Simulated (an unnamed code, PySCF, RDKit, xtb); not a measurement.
**Which structure has the formula CH6Si3?**

Task: start from the formula CH6Si3, draw up candidate structures, narrow them down in stages, and characterise the one that lies lowest at 298.15 K.

The funnel: GFN2-xTB relaxations, single points with a density functional, relaxations at PBE0-D3(BJ)/def2-SVP, harmonic vibrations, and a last energy at a higher level. All values are calculated.

8 further runs of the same task are left out: 1 for a known fault of the program, 1 that didn't finish, 6 set aside as unsound or not needed.

**1. Candidates**

A program enumerates the bonding patterns with one Lewis structure each (two rings at most, one unusual centre or charged pair), with their diastereomers. That gives 97 candidates.

Candidates are built by distance geometry, with a force field where one applies, in up to four conformers (letters a to d).

**2. First filter: tight binding**

All 115 starts are relaxed the same way. One of them, c067a (enumerated, embedded by distance geometry and MMFF94), in full:

Contents of start.xyz:

```xyz
10
c067a
C     -0.392277     0.004517    -0.239812
Si     1.022833     1.236572    -0.211362
Si     2.584862    -0.431988    -0.340687
Si     0.650303    -1.372135     0.612972
H     -1.256823     0.286095     0.359559
H     -0.658617    -0.286618    -1.253095
H      1.134809     2.022740     1.039869
H      1.059941     2.119710    -1.452354
H      0.673295    -1.225984     2.132520
H      0.402545    -2.734849     0.170110
```

On the command line:

```sh
$ xtb start.xyz --gfn 2 --opt --uhf 2
```

The program printed (excerpt; [...] marks lines left out):

```text
* xtb version 6.7.1
[...]
          :  # basis functions                  40          :
[...]
          :  # electrons                        22          :
[...]
          :  Hamiltonian                  GFN2-xTB          :
[...]
          :  net charge                          0          :
          :  unpaired electrons                  2          :
[...]
   *** convergence criteria satisfied after 14 iterations ***
[...]
   *** GEOMETRY OPTIMIZATION CONVERGED AFTER 16 ITERATIONS ***
[...]
   *** convergence criteria satisfied after 3 iterations ***
[...]
         ::                     SUMMARY                     ::
         :::::::::::::::::::::::::::::::::::::::::::::::::::::
         :: total energy             -10.247872928732 Eh    ::
         :: gradient norm              0.000971922145 Eh/a0 ::
         :: HOMO-LUMO gap              1.939829145746 eV    ::
         ::.................................................::
         :: SCC energy               -10.348607515552 Eh    ::
         :: -> isotropic ES            0.021424247222 Eh    ::
         :: -> anisotropic ES         -0.010196875450 Eh    ::
         :: -> anisotropic XC         -0.005669909053 Eh    ::
         :: -> dispersion             -0.008435783552 Eh    ::
         :: repulsion energy           0.100734586820 Eh    ::
         :: add. restraining           0.000000000000 Eh    ::
         :: total charge              -0.000000000000 e     ::
         :::::::::::::::::::::::::::::::::::::::::::::::::::::
[...]
        12        1.0000           -0.2669161              -7.2632 (HOMO)
        13                         -0.1956287              -5.3233 (LUMO)
[...]
          | TOTAL ENERGY              -10.247872928732 Eh   |
          | GRADIENT NORM               0.000971922145 Eh/α |
          | HOMO-LUMO GAP               1.939829145746 eV   |
           -------------------------------------------------
[...]
```

**3. Distinct minima at GFN2-xTB**

115 of the 115 relaxations converged; 16 ended on a minimum already found. 99 distinct structures remain, the lowest 22 here:

```csv
label,start,SMILES after,spin,energy (kcal/mol)
c759a,drawn,[Si]=C([SiH3])[SiH3],singlet,0.0
c452a,drawn,C1[SiH2][Si][SiH2]1,singlet,5.7
c531a,drawn,[Si]=[SiH]C[SiH3],singlet,7.4
c898a,drawn,C[Si](=[Si])[SiH3],singlet,7.6
c347a,drawn,C1[Si][SiH2][SiH2]1,singlet,8.5
c531b,drawn,[Si]=[SiH]C[SiH3],singlet,8.6
c095a,drawn,C[SiH]=[Si]=[SiH2],singlet,10.2
c323a,drawn,C[SiH2][SiH]=[Si],singlet,11.4
c579a,drawn,[CH2]1[SiH][SiH][SiH2]1 ‡,singlet,11.7
c175a,drawn,[SiH3][C@@H]1[Si][SiH2]1,singlet,11.8
c690a,drawn,[Si]=C[SiH2][SiH3],singlet,12.1
c690b,drawn,[Si]=C[SiH2][SiH3],singlet,12.5
c069a,drawn,C1=[SiH][SiH2][SiH2]1,singlet,12.7
c616a,drawn,[SiH2]=C=[SiH][SiH3],singlet,13.9
c744a,drawn,[CH3][Si][Si][SiH3] ‡,singlet,14.1
c566a,drawn,[SiH2]=[Si]=C[SiH3],singlet,16.3
c903a,drawn,[SiH2]=C[Si][SiH3],singlet,16.6
c811a,drawn,[CH3][SiH2][Si][SiH] ‡,singlet,17.1
c462a,drawn,[SiH3]C#[Si][SiH3],singlet,17.7
c705a,drawn,C[Si][SiH]=[SiH2],singlet,18.0
c131a,drawn,[SiH]/[SiH]=C/[SiH3],singlet,18.2
c484a,drawn,[SiH]/[SiH]=C\[SiH3],singlet,19.3
```

‡ marks the bonded skeleton alone, with all bonds drawn single: no Lewis structure was assigned that passes a check against the bond lengths.

GFN2-xTB has no spin polarisation, so it can't rank spin states and is rough for open shells.

**4. Screening with a density functional**

A choice of the minima (the low ones first, few conformers of a pattern, up to a cap) and the lowest that fell apart get a single point at r2SCAN-D4/def2-SVP on the tight-binding geometry, and one at HF/STO-3G for comparison. The lowest singlets are also tried as triplets at the same geometry (label ending in t). Within 40 kcal/mol but not screened, among others: c903a, c811a, c462a, c705a, c131a, c484a, c501a, c692a, c688a, c622a and 42 more. The first, c759a:

Contents of input.yaml:

```yaml
crystal:
  periodic: [false, false, false]
  atoms:
    - {symbol: C, position_ang: [-0.184456, 0.189817, 0.078325]}
    - {symbol: Si, position_ang: [-1.885714, 0.694208, 0.108106]}
    - {symbol: Si, position_ang: [0.591284, -0.493491, -1.482579]}
    - {symbol: Si, position_ang: [0.890021, 0.322842, 1.605892]}
    - {symbol: H, position_ang: [-0.439274, -0.515893, -2.540881]}
    - {symbol: H, position_ang: [1.715841, 0.328251, -1.961205]}
    - {symbol: H, position_ang: [1.096874, -1.864274, -1.309633]}
    - {symbol: H, position_ang: [0.070224, 0.879657, 2.701965]}
    - {symbol: H, position_ang: [2.048861, 1.207910, 1.407531]}
    - {symbol: H, position_ang: [1.408241, -0.982466, 2.046880]}
basis:
  gaussian: {orbitals: def2-SVP}
scf: {lower_state_search: "off"}
hamiltonian: {xc: r2scan, dispersion: d4}
total_charge: 0
```

On the command line:

```sh
$ dft run input.yaml --threads 2 --pin off --max-ram 4350MiB --events-out events.jsonl --progress --plain --runs-dir runs
```

The program printed (excerpt; [...] marks lines left out):

```text
Warning: RAYON_NUM_THREADS=2 ignored (pool sized by the plan → 2); use --threads N
Functional definition: r2SCAN
  name "r2SCAN"
[...]
1094 factors; their error is unknown
[...]
mean field -24754.39941245 eV, -909.7073992731 hartree, gradient 5.4e-6 eV, S^2 0.000000; 0 other end points of the search recorded, 0 dependent functions left out
reference -24754.39942381 eV, -909.7073996904 hartree; 27, 27 occupied and 71, 71 virtual orbitals, 1094 factors
Total energy: -24754.46991056 eV, -909.7099900308 hartree
Checks for a lower state left out: stability, starts, cluster_reference, orbital_swaps, neighbouring_geometries, increment
```

Run time: 5.7 s. Hardware: 2 threads of Intel Xeon at 2.50GHz (Skylake/Cascade Lake), shared host.

Relative energies in kcal/mol, each column from its lowest structure that stays in one piece:

| label | SMILES | spin | GFN2-xTB | HF/STO-3G | r2SCAN-D4/def2-SVP |
| --- | --- | --- | --- | --- | --- |
| c069a | C1=[SiH][SiH2][SiH2]1 | singlet | 12.7 | 31.4 | 0.0 |
| c759a | [Si]=C([SiH3])[SiH3] | singlet | 0.0 | 30.1 | 8.3 |
| c579a | [CH2]1[SiH][SiH][SiH2]1 ‡ | singlet | 11.7 | 36.8 | 10.2 |
| c347a | C1[Si][SiH2][SiH2]1 | singlet | 8.5 | 0.0 | 12.6 |
| c452a | C1[SiH2][Si][SiH2]1 | singlet | 5.7 | 10.0 | 15.5 |
| c175a | [SiH3][C@@H]1[Si][SiH2]1 | singlet | 11.8 | 27.3 | 17.3 |
| c690a | [Si]=C[SiH2][SiH3] | singlet | 12.1 | 30.9 | 17.8 |
| c690b | [Si]=C[SiH2][SiH3] | singlet | 12.5 | 32.3 | 20.4 |
| c323a | C[SiH2][SiH]=[Si] | singlet | 11.4 | 54.8 | 22.2 |
| c095a | C[SiH]=[Si]=[SiH2] | singlet | 10.2 | 89.6 | 25.1 |
| c898a | C[Si](=[Si])[SiH3] | singlet | 7.6 | 55.2 | 25.3 |
| c531a | [Si]=[SiH]C[SiH3] | singlet | 7.4 | 64.9 | 31.3 |
| c531b | [Si]=[SiH]C[SiH3] | singlet | 8.6 | 67.2 | 33.4 |
| c744a | [CH3][Si][Si][SiH3] ‡ | singlet | 14.1 | 42.3 | 33.5 |
| c566a | [SiH2]=[Si]=C[SiH3] | singlet | 16.3 | 88.4 | 35.8 |
| c579at | [CH2]1[SiH][SiH][SiH2]1 ‡ | triplet | – | – | 37.1 |
| c069at | C1=[SiH][SiH2][SiH2]1 | triplet | – | – | 51.6 |
| c759at | [Si]=C([SiH3])[SiH3] | triplet | – | – | 56.3 |
| c616a | [SiH2]=C=[SiH][SiH3] | singlet | 13.9 | 133.0 | 60.6 |

‡ marks the bonded skeleton alone, with all bonds drawn single: no Lewis structure was assigned that passes a check against the bond lengths.

Measured from c069a, GFN2-xTB misplaces c616a by 59 kcal/mol against r2SCAN-D4/def2-SVP, so minima dropped on its energies alone could hide the lowest isomer.

**5. Refinement at PBE0-D3(BJ)/def2-SVP**

6 candidates are relaxed at PBE0-D3(BJ)/def2-SVP (chosen among the lowest in one piece). The first, c069a:

Contents of input.yaml:

```yaml
crystal:
  periodic: [false, false, false]
  atoms:
    - {symbol: C, position_ang: [-0.858100, 0.028981, -0.310628]}
    - {symbol: Si, position_ang: [0.305166, 1.232645, -0.945365]}
    - {symbol: Si, position_ang: [1.976153, 0.182750, 0.280285]}
    - {symbol: Si, position_ang: [0.093854, -1.127238, 0.815692]}
    - {symbol: H, position_ang: [-1.916158, -0.044699, -0.517943]}
    - {symbol: H, position_ang: [-0.032531, 2.325134, -1.870530]}
    - {symbol: H, position_ang: [3.092228, -0.303999, -0.550033]}
    - {symbol: H, position_ang: [2.643078, 1.075646, 1.245252]}
    - {symbol: H, position_ang: [-0.282821, -1.168192, 2.242920]}
    - {symbol: H, position_ang: [0.168755, -2.555430, 0.442770]}
basis:
  gaussian:
    orbitals: def2-SVP
hamiltonian:
  xc: {name: PBE0}
  dispersion: d3bj
scf:
  lower_state_search: off
relax:
  f_tol: 0.003
```

On the command line:

```sh
$ dft run input.yaml --threads 2 --pin off --max-ram 4350MiB --events-out events.jsonl --progress --plain --runs-dir runs
```

The program printed (excerpt; [...] marks lines left out):

```text
Warning: RAYON_NUM_THREADS=2 ignored (pool sized by the plan → 2); use --threads N
[...]
Functional definition: PBE0
  name "PBE0"
[...]
1013 factors; integrals over basis functions are off by at most 5.3e-4 eV
[...]
mean field -24746.25926383 eV, -909.4082543288 hartree, gradient 2.5e-6 eV, S^2 0.000000; 0 other end points of the search recorded, 0 dependent functions left out
[...]
Atom 6 at     3.109990    -0.386094    -0.565282 Å, force     0.000298    -0.000142    -0.000312 eV/Å
Atom 7 at     2.635829     1.070609     1.329291 Å, force     0.000247     0.000426     0.000234 eV/Å
Atom 8 at    -0.254814    -1.070300     2.236988 Å, force    -0.000088    -0.000137    -0.000432 eV/Å
Atom 9 at     0.214879    -2.513114     0.360881 Å, force    -0.000330     0.000185     0.000081 eV/Å
Dipole moment:     0.053243     0.168248    -0.116099 e Å
Checks for a lower state left out: stability, starts, cluster_reference, orbital_swaps, neighbouring_geometries, increment
```

Wall time 37 s (2 threads of Intel Xeon at 2.50GHz (Skylake/Cascade Lake), shared host).

Energy change by step (eV): 0.0000, -0.1586, -0.2014, -0.2049, -0.2050, -0.2050.

After the run. Bond lengths: C1–Si2 1.733 Å, Si2–Si3 2.319 Å, C1–Si4 1.868 Å, Si3–Si4 2.367 Å, C1–H5 1.095 Å, Si2–H6 1.497 Å, Si3–H7 1.495 Å, Si3–H8 1.495 Å, Si4–H9 1.499 Å, Si4–H10 1.499 Å. Some angles: C1–Si2–Si3 94.7°, Si2–C1–Si4 102.2°, Si2–Si3–Si4 73.5°, C1–Si4–Si3 89.7°, C1–Si2–H6 127.3°, Si3–Si2–H6 138.0°, Si2–C1–H5 130.6°, Si4–C1–H5 127.2°, Si2–Si3–H7 116.4°, Si2–Si3–H8 116.4°.

**6. Ranking at PBE0-D3(BJ)/def2-SVP**

```csv
label,spin,r2SCAN-D4/def2-SVP (kcal/mol),"PBE0-D3(BJ)/def2-SVP, relaxed (kcal/mol)",time,note
c579a,singlet,10.2,0.0,51 s,
c069a,singlet,0.0,1.6,37 s,
c347a,singlet,12.6,6.8,55 s,
c452a,singlet,15.5,8.3,32 s,
c759a,singlet,8.3,11.4,2.4 min,rearranged to [SiH3][C]1[Si][SiH3]1 ‡
c175a,singlet,17.3,12.7,2 min,H-bridged
```

‡ marks the bonded skeleton alone, with all bonds drawn single: no Lewis structure was assigned that passes a check against the bond lengths.

c579a: Bond lengths: C1–Si2 1.892 Å, Si2–Si3 2.138 Å, C1–Si4 1.919 Å, Si3–Si4 2.315 Å, C1–H5 1.102 Å, C1–H6 1.102 Å, Si2–H7 1.494 Å, Si3–H8 1.486 Å, Si4–H9 1.497 Å, Si4–H10 1.497 Å. Some angles: C1–Si2–Si3 95.5°, Si2–C1–Si4 96.2°, Si2–Si3–Si4 79.0°, C1–Si4–Si3 89.3°, C1–Si2–H7 123.4°, Si3–Si2–H7 141.0°, Si2–C1–H5 113.9°, Si2–C1–H6 114.0°, Si4–C1–H5 111.9°, Si4–C1–H6 111.9°.

c069a: Bond lengths: C1–Si2 1.733 Å, Si2–Si3 2.319 Å, C1–Si4 1.868 Å, Si3–Si4 2.367 Å, C1–H5 1.095 Å, Si2–H6 1.497 Å, Si3–H7 1.495 Å, Si3–H8 1.495 Å, Si4–H9 1.499 Å, Si4–H10 1.499 Å. Some angles: C1–Si2–Si3 94.7°, Si2–C1–Si4 102.2°, Si2–Si3–Si4 73.5°, C1–Si4–Si3 89.7°, C1–Si2–H6 127.3°, Si3–Si2–H6 138.0°, Si2–C1–H5 130.6°, Si4–C1–H5 127.2°, Si2–Si3–H7 116.4°, Si2–Si3–H8 116.4°.

c347a: Bond lengths: C1–Si2 1.923 Å, Si2–Si3 2.427 Å, C1–Si4 1.905 Å, Si3–Si4 2.336 Å, C1–H5 1.100 Å, C1–H6 1.110 Å, Si3–H7 1.502 Å, Si3–H8 1.493 Å, Si4–H9 1.498 Å, Si4–H10 1.497 Å. Some angles: C1–Si2–Si3 81.2°, Si2–C1–Si4 98.0°, Si2–Si3–Si4 74.7°, C1–Si4–Si3 84.0°, Si2–C1–H5 116.7°, Si2–C1–H6 108.1°, Si4–C1–H5 121.2°, Si4–C1–H6 102.7°, Si2–Si3–H7 109.1°, Si2–Si3–H8 125.8°.

c452a: Bond lengths: C1–Si2 1.903 Å, Si2–Si3 2.423 Å, C1–Si4 1.903 Å, Si3–Si4 2.423 Å, C1–H5 1.101 Å, C1–H6 1.104 Å, Si2–H7 1.503 Å, Si2–H8 1.499 Å, Si4–H9 1.503 Å, Si4–H10 1.499 Å. Some angles: C1–Si2–Si3 94.5°, Si2–C1–Si4 91.9°, Si2–Si3–Si4 68.8°, C1–Si4–Si3 94.5°, C1–Si2–H7 109.6°, C1–Si2–H8 116.9°, Si3–Si2–H7 105.1°, Si3–Si2–H8 121.6°, Si2–C1–H5 118.9°, Si2–C1–H6 108.7°.

**7. Vibrations and thermal terms**

The lowest few in one piece go on as finalists (c452a, c759a, c175a drop out). Harmonic vibrations at PBE0-D3(BJ)/def2-SVP test each finalist and give the zero-point energy and the thermal terms. The first, c579a:

Contents of input.yaml:

```yaml
crystal:
  periodic: [false, false, false]
  atoms:
    - {symbol: C, position_ang: [-0.661716, 0.095884, -0.064285]}
    - {symbol: Si, position_ang: [0.592308, 1.509356, -0.169483]}
    - {symbol: Si, position_ang: [2.310074, 0.289171, 0.193438]}
    - {symbol: Si, position_ang: [0.619421, -1.290209, 0.282692]}
    - {symbol: H, position_ang: [-1.386641, 0.202238, 0.759134]}
    - {symbol: H, position_ang: [-1.216542, -0.080899, -1.000158]}
    - {symbol: H, position_ang: [0.210911, 2.929636, -0.433579]}
    - {symbol: H, position_ang: [3.784347, 0.432419, 0.314594]}
    - {symbol: H, position_ang: [0.381949, -1.965608, 1.597193]}
    - {symbol: H, position_ang: [0.612550, -2.346600, -0.777717]}
basis:
  gaussian: {orbitals: def2-SVP}
hamiltonian: {xc: {name: PBE0}, dispersion: d3bj}
scf: {lower_state_search: off}
phonons: {}
```

On the command line:

```sh
$ dft run input.yaml --threads 2 --pin off --max-ram 4350MiB --events-out events.jsonl --progress --plain --runs-dir runs
```

The program printed (excerpt; [...] marks lines left out):

```text
Warning: RAYON_NUM_THREADS=2 ignored (pool sized by the plan → 2); use --threads N
[... 2 set-up lines as earlier in the session ...]
[...]
1011 factors; integrals over basis functions are off by at most 6.5e-4 eV
[...]
mean field -24746.52649482 eV, -909.4180748865 hartree, gradient 2.9e-6 eV, S^2 0.000000; 0 other end points of the search recorded, 0 dependent functions left out
[...]
Atom 9 at     0.612550    -2.346600    -0.777717 Å, force    -0.000012    -0.000335    -0.000041 eV/Å
Dipole moment:    -0.117240     0.075435    -0.023358 e Å
Vibrations: 73.67 277.62 336.50 377.15 443.03 538.33 582.26 589.67 598.09 648.27 659.89 695.23 736.98 837.69 931.48 950.72 989.22 1376.35 2210.73 2213.63 2225.98 2269.08 3080.07 3150.38 cm⁻¹, zero-point energy 1.660895 eV
Checks for a lower state left out: stability, starts, cluster_reference, orbital_swaps, neighbouring_geometries, increment
```

Run time: 4.5 min. Hardware: 2 threads of Intel Xeon at 2.50GHz (Skylake/Cascade Lake), shared host.

**8. Zero-point energy and free-energy terms**

At 298.15 K and 1 atm, ideal gas, rigid rotor and harmonic oscillator:

| label | SMILES | spin | point group | lowest mode (cm⁻¹) | zero-point (kcal/mol) | G − E (kcal/mol) |
| --- | --- | --- | --- | --- | --- | --- |
| c579a | C1[SiH]=[SiH][SiH2]1 | singlet | Cs | 74 | 38.3 | 19.4 |
| c069a | C1=[SiH][SiH2][SiH2]1 | singlet | Cs | 140 | 36.7 | 18.1 |
| c347a | C1[Si][SiH2][SiH2]1 | singlet | C1 | 127 | 37.6 | 18.3 |

Chiral structures get −RT ln 2 for their mirror image.

**9. The final energy**

Single points at CCSD(T)/def2-SVP + MP2/def2-TZVPP - MP2/def2-SVP on the refined geometries decide the order.

c579a, CCSD(T)/def2-SVP:

Changes to input.yaml since step 7:

```diff
@@ -15,4 +15,2 @@
   gaussian: {orbitals: def2-SVP}
-hamiltonian: {xc: {name: PBE0}, dispersion: d3bj}
-scf: {lower_state_search: off}
-phonons: {}
+correlation: {method: ccsd_t, frozen_orbitals: {C: 1, Si: 5, H: 0}}
```

On the command line:

```sh
$ dft run input.yaml --threads 2 --pin off --max-ram 4350MiB --events-out events.jsonl --progress --plain --runs-dir runs
```

The program printed (excerpt; [...] marks lines left out):

```text
Warning: RAYON_NUM_THREADS=2 ignored (pool sized by the plan → 2); use --threads N
Functional definition: HF
  name "HF"
[...]
958 factors; integrals over basis functions are off by at most 1.2e-3 eV
[...]
mean field -24701.99482284 eV, -907.7815661259 hartree, gradient 2.6e-6 eV, S^2 0.000000; 1 other end points of the search recorded, 0 dependent functions left out; unrestricted orbitals would lower it
[...]
16 core orbitals not correlated: weight in the atoms' cores, before any rotation towards them, 1.000 or more for the frozen orbitals, at most 0.000 for the correlated occupied ones
reference -24701.99482284 eV, -907.7815661259 hartree; 11, 11 occupied and 71, 71 virtual orbitals, 958 factors
second order -11.65478263 eV of doubles, -0.00000000 eV of singles
cycle   1  -12.66344967 eV  change    -1.0e0 eV  update   9.7e-2
[...]
cycle   9  -13.19479841 eV  change    2.0e-5 eV  update   2.7e-5
perturbative correction -0.54642556 eV, -0.0200807690 hartree
Total energy: -24715.73604681 eV, -908.2865467927 hartree
```

Wall time 13 s (2 threads of Intel Xeon at 2.50GHz (Skylake/Cascade Lake), shared host).

**10. c579a at MP2/def2-TZVPP**

Contents of input.yaml:

```yaml
crystal:
  periodic: [false, false, false]
  atoms:
    - symbol: C
      position_ang: [-0.661716, 0.095884, -0.064285]
    - symbol: Si
      position_ang: [0.592308, 1.509356, -0.169483]
    - symbol: Si
      position_ang: [2.310074, 0.289171, 0.193438]
    - symbol: Si
      position_ang: [0.619421, -1.290209, 0.282692]
    - symbol: H
      position_ang: [-1.386641, 0.202238, 0.759134]
    - symbol: H
      position_ang: [-1.216542, -0.080899, -1.000158]
    - symbol: H
      position_ang: [0.210911, 2.929636, -0.433579]
    - symbol: H
      position_ang: [3.784347, 0.432419, 0.314594]
    - symbol: H
      position_ang: [0.381949, -1.965608, 1.597193]
    - symbol: H
      position_ang: [0.612550, -2.346600, -0.777717]
basis:
  gaussian:
    orbitals: def2-TZVPP
correlation:
  method: mp2
  frozen_orbitals: {C: 1, Si: 5, H: 0}
```

On the command line:

```sh
$ dft run input.yaml --threads 2 --pin off --max-ram 4350MiB --events-out events.jsonl --progress --plain --runs-dir runs
```

The program printed (excerpt; [...] marks lines left out):

```text
Warning: RAYON_NUM_THREADS=2 ignored (pool sized by the plan → 2); use --threads N
[... 2 set-up lines as earlier in the session ...]
[...]
1378 factors; integrals over basis functions are off by at most 1.3e-3 eV
[...]
mean field -24711.48613163 eV, -908.1303652904 hartree, gradient 1.8e-6 eV, S^2 0.000000; 1 other end points of the search recorded, 0 dependent functions left out; unrestricted orbitals would lower it
16 core orbitals not correlated: weight in the atoms' cores, before any rotation towards them, 1.000 or more for the frozen orbitals, at most 0.000 for the correlated occupied ones
reference -24711.48613163 eV, -908.1303652904 hartree; 11, 11 occupied and 214, 214 virtual orbitals, 1378 factors
second order -14.44524752 eV of doubles, -0.00000000 eV of singles
Total energy: -24725.93137915 eV, -908.6612183455 hartree
```

Run time: 22 s. Hardware: 2 threads of Intel Xeon at 2.50GHz (Skylake/Cascade Lake), shared host; peak memory 0.57 GiB.

**11. c069a at CCSD(T)/def2-SVP**

Contents of input.yaml:

```yaml
crystal:
  periodic: [false, false, false]
  atoms:
    - {symbol: C, position_ang: [-0.919792, 0.016133, -0.316594]}
    - {symbol: Si, position_ang: [0.246956, 1.156760, -0.901566]}
    - {symbol: Si, position_ang: [2.023327, 0.223847, 0.260422]}
    - {symbol: Si, position_ang: [0.117806, -1.078476, 0.784910]}
    - {symbol: H, position_ang: [-1.992582, -0.072593, -0.517152]}
    - {symbol: H, position_ang: [0.008025, 2.298827, -1.839476]}
    - {symbol: H, position_ang: [3.109990, -0.386094, -0.565282]}
    - {symbol: H, position_ang: [2.635829, 1.070609, 1.329291]}
    - {symbol: H, position_ang: [-0.254814, -1.070300, 2.236988]}
    - {symbol: H, position_ang: [0.214879, -2.513114, 0.360881]}
basis:
  gaussian:
    orbitals: def2-SVP
correlation:
  method: ccsd_t
  frozen_orbitals: {C: 1, Si: 5, H: 0}
```

On the command line:

```sh
$ dft run input.yaml --threads 2 --pin off --max-ram 4350MiB --events-out events.jsonl --progress --plain --runs-dir runs
```

The program printed (excerpt; [...] marks lines left out):

```text
Warning: RAYON_NUM_THREADS=2 ignored (pool sized by the plan → 2); use --threads N
[... 2 set-up lines as earlier in the session ...]
[...]
959 factors; integrals over basis functions are off by at most 1.1e-3 eV
[...]
mean field -24702.14620418 eV, -907.7871292877 hartree, gradient 2.7e-6 eV, S^2 0.000000; 0 other end points of the search recorded, 0 dependent functions left out; unrestricted orbitals would lower it
16 core orbitals not correlated: weight in the atoms' cores, before any rotation towards them, 1.000 or more for the frozen orbitals, at most 0.000 for the correlated occupied ones
reference -24702.14620418 eV, -907.7871292877 hartree; 11, 11 occupied and 71, 71 virtual orbitals, 959 factors
second order -11.55375180 eV of doubles, -0.00000000 eV of singles
cycle   1  -12.52276285 eV  change   -9.7e-1 eV  update   1.0e-1
[...]
cycle  10  -13.09933788 eV  change    5.2e-6 eV  update   8.3e-6
perturbative correction -0.54395946 eV, -0.0199901416 hartree
Total energy: -24715.78950153 eV, -908.2885112173 hartree
```

Run time: 11 s. Hardware: 2 threads of Intel Xeon at 2.50GHz (Skylake/Cascade Lake), shared host.

For c579a, c069a, c347a the log finds that unrestricted Hartree-Fock orbitals lie lower, a sign to watch the closed-shell reference there.

(Part 1 of 2 ends here.)
